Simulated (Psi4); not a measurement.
# GaF (SMILES [F][Ga]): MP3/def2-TZVPPD

What is the energy change on altering one bond length of GaF at MP3/def2-TZVPPD? 

Program for the calculation: Psi4 1.11.

1 further run of the same task is left out (set aside as unsound or not needed).

**1. The molecule**

GaF: 2 atoms, total charge 0, spin state singlet. SMILES: `[F][Ga]`. The coordinates come from a PBE0-D4/def2-TZVP relaxation.

Bond lengths: F1–Ga2 1.787 Å.

**2. The energy at MP3/def2-TZVPPD**

Input file calc.in:

```
memory 1600 MB

molecule mol {
  0 1
  F      0.000000     0.000000     0.006300
  Ga     0.000000     0.000000     1.792850
  units angstrom
  symmetry c1
  no_reorient
  no_com
}

set basis def2-TZVPPD
set puream true
set e_convergence 1e-09
set d_convergence 1e-08
set scf_type pk
set num_frozen_docc 10
set mp_type conv

result = energy('mp3')
```

Run with:

```bash
$ psi4 -i calc.in -o calc.out -n 1
```

calc.out, cut to the lines that bear on the results:

```text
[...]
  Running in c1 symmetry.
[...]
  Nuclear repulsion =   82.639971888237099
[...]
  Multiplicity = 1
[...]
  Nalpha       = 20
  Nbeta        = 20
[...]
    Number of basis functions: 94
[...]
   @RHF iter   1: -2021.45423765621968   -3.53846e+00   3.02819e-02 ADIIS/DIIS
[...]
   @RHF iter  11: -2022.79132014522179   -6.82121e-12   4.27678e-09 DIIS
[...]
    Orbital Energies [Eh]
    ---------------------
    Doubly Occupied:
       1A   -378.827061     2A    -48.176942     3A    -42.503708
       4A    -42.503708     5A    -42.501757     6A    -26.219604
       7A     -6.405508     8A     -4.496189     9A     -4.496189
      10A     -4.491042    11A     -1.499610    12A     -1.208715
      13A     -1.208715    14A     -1.203744    15A     -1.203744
      16A     -1.199440    17A     -0.635292    18A     -0.579344
      19A     -0.579344    20A     -0.367471
[...]
  @RHF Final Energy: -2022.79132014522179
   => Energetics <=
    Nuclear Repulsion Energy =             82.6399718882370991
    One-Electron Energy =               -2990.2483291088801707
    Two-Electron Energy =                 884.8170370754212399
    Total Energy =                      -2022.7913201452217891
[...]
 Multipole Moments:
 ------------------------------------------------------------------------------------
     Multipole            Electronic (a.u.)      Nuclear  (a.u.)        Total (a.u.)
 ------------------------------------------------------------------------------------
 L = 1.  Multiply by 2.5417464519 to convert [e a0] to [Debye]
 Dipole X            :         -0.0000000            0.0000000           -0.0000000
 Dipole Y            :          0.0000000            0.0000000            0.0000000
 Dipole Z            :       -104.2189255          105.1350075            0.9160819
 Magnitude           :                                                    0.9160819
[...]
	SCS-MP2 Total Energy (a.u.)        : -2023.22702433302993
	SOS-MP2 Total Energy (a.u.)        : -2023.21622084319642
[...]
	SOS-PI-MP2 Total Energy (a.u.)     : -2023.24890551227122
[...]
	MP2 Total Energy (a.u.)            : -2023.24863131269694
[...]
	SCS-MP3 Total Energy (a.u.)        : -2023.22286649375133
[...]
	MP3 Total Energy (a.u.)            : -2023.23199995558275
[...]
```

It took 7.8 s on 1 thread of Intel Xeon Platinum 8375C at 2.90GHz (Ice Lake), shared host; peak memory 0.67 GiB.

**3. The distorted shape**

Input file fga.xyz:

```xyz
2
FGa
F      0.000000     0.000000    -2.137550
Ga     0.000000     0.000000     1.792850
```

Input file job.py:

```python
import psi4

psi4.set_memory('1600 MB')
psi4.set_num_threads(1)
psi4.core.set_output_file('psi4.out', False)

with open('fga.xyz') as f:
    atoms = ''.join(f.readlines()[2:])
m = psi4.geometry('0 1\n' + atoms + 'symmetry c1')

psi4.set_options({
    'reference': 'rhf',
    'puream': True,
    'e_convergence': 1e-09,
    'd_convergence': 1e-08,
    'scf_type': 'pk',
    'num_frozen_docc': 10,
    'mp_type': 'conv',
})

result = psi4.energy('mp3/def2-TZVPPD', molecule=m)
print(f'mp3/def2-TZVPPD energy: {result:.10f} Eh')
```

Run with:

```bash
$ python job.py
```

psi4.out, cut to the lines that bear on the results:

```text
[...]
  Running in c1 symmetry.
[...]
  Nuclear repulsion =   37.563719157574290
[...]
  Multiplicity = 1
[...]
  Nalpha       = 20
  Nbeta        = 20
[...]
    Number of basis functions: 94
[...]
   @RHF iter   1: -2021.31831089310185   -3.97886e+00   2.99390e-02 DIIS/ADIIS
[...]
   @RHF iter  12: -2022.61678992083057   -3.41061e-12   1.64597e-09 DIIS
[...]
    Orbital Energies [Eh]
    ---------------------
    Doubly Occupied:
       1A   -378.984064     2A    -48.333300     3A    -42.658754
       4A    -42.658754     5A    -42.658697     6A    -25.982568
       7A     -6.558767     8A     -4.645596     9A     -4.645596
      10A     -4.644979    11A     -1.356172    12A     -1.356172
      13A     -1.355627    14A     -1.355627    15A     -1.355424
      16A     -1.223881    17A     -0.549644    18A     -0.331063
      19A     -0.331063    20A     -0.325804
[...]
  @RHF Final Energy: -2022.61678992083057
   => Energetics <=
    Nuclear Repulsion Energy =             37.5637191575742904
    One-Electron Energy =               -2897.7379110349247640
    Two-Electron Energy =                 837.5574019565200388
    Total Energy =                      -2022.6167899208303425
[...]
 Multipole Moments:
 ------------------------------------------------------------------------------------
     Multipole            Electronic (a.u.)      Nuclear  (a.u.)        Total (a.u.)
 ------------------------------------------------------------------------------------
 L = 1.  Multiply by 2.5417464519 to convert [e a0] to [Debye]
 Dipole X            :         -0.0000000            0.0000000           -0.0000000
 Dipole Y            :         -0.0000000            0.0000000           -0.0000000
 Dipole Z            :          9.3710922           -2.6507977            6.7202946
 Magnitude           :                                                    6.7202946
[...]
	SCS-MP2 Total Energy (a.u.)        : -2023.05438417430264
	SOS-MP2 Total Energy (a.u.)        : -2023.04465114262030
[...]
	SOS-PI-MP2 Total Energy (a.u.)     : -2023.07756354429648
[...]
	MP2 Total Energy (a.u.)            : -2023.07385023766710
[...]
	SCS-MP3 Total Energy (a.u.)        : -2023.04930082422857
[...]
	MP3 Total Energy (a.u.)            : -2023.05351683737081
[...]
```

On the terminal:

```text
mp3/def2-TZVPPD energy: -2023.0535168374 Eh
```

Wall time 7.2 s (1 thread of Intel Xeon Platinum 8375C at 2.90GHz (Ice Lake), shared host); peak memory 0.67 GiB.

**4. Results**

At MP3/def2-TZVPPD, 10 core orbitals frozen:

| quantity | value |
| --- | --- |
| first shape: total energy | -2023.23200 Eh |
| first shape: HOMO energy (Hartree–Fock orbitals) | -10.00 eV |
| first shape: LUMO energy (Hartree–Fock orbitals) | 1.08 eV |
| first shape: HOMO–LUMO gap (Hartree–Fock orbitals) | 11.08 eV |
| first shape: correlation energy (10 core orbitals frozen) | -440.7 mEh |
| distorted shape: total energy | -2023.05352 Eh |
| distorted shape: HOMO energy (Hartree–Fock orbitals) | -8.87 eV |
| distorted shape: LUMO energy (Hartree–Fock orbitals) | -1.74 eV |
| distorted shape: HOMO–LUMO gap (Hartree–Fock orbitals) | 7.13 eV |
| distorted shape: correlation energy (10 core orbitals frozen) | -436.7 mEh |
| energy change with the F1–Ga2 bond stretched from 1.787 to 3.930 Å | 4.857 eV |

With the F1–Ga2 bond stretched from 1.787 to 3.930 Å the energy rises by 4.86 eV (112 kcal/mol). The first shape isn't relaxed at this level, so the change isn't measured from a minimum.
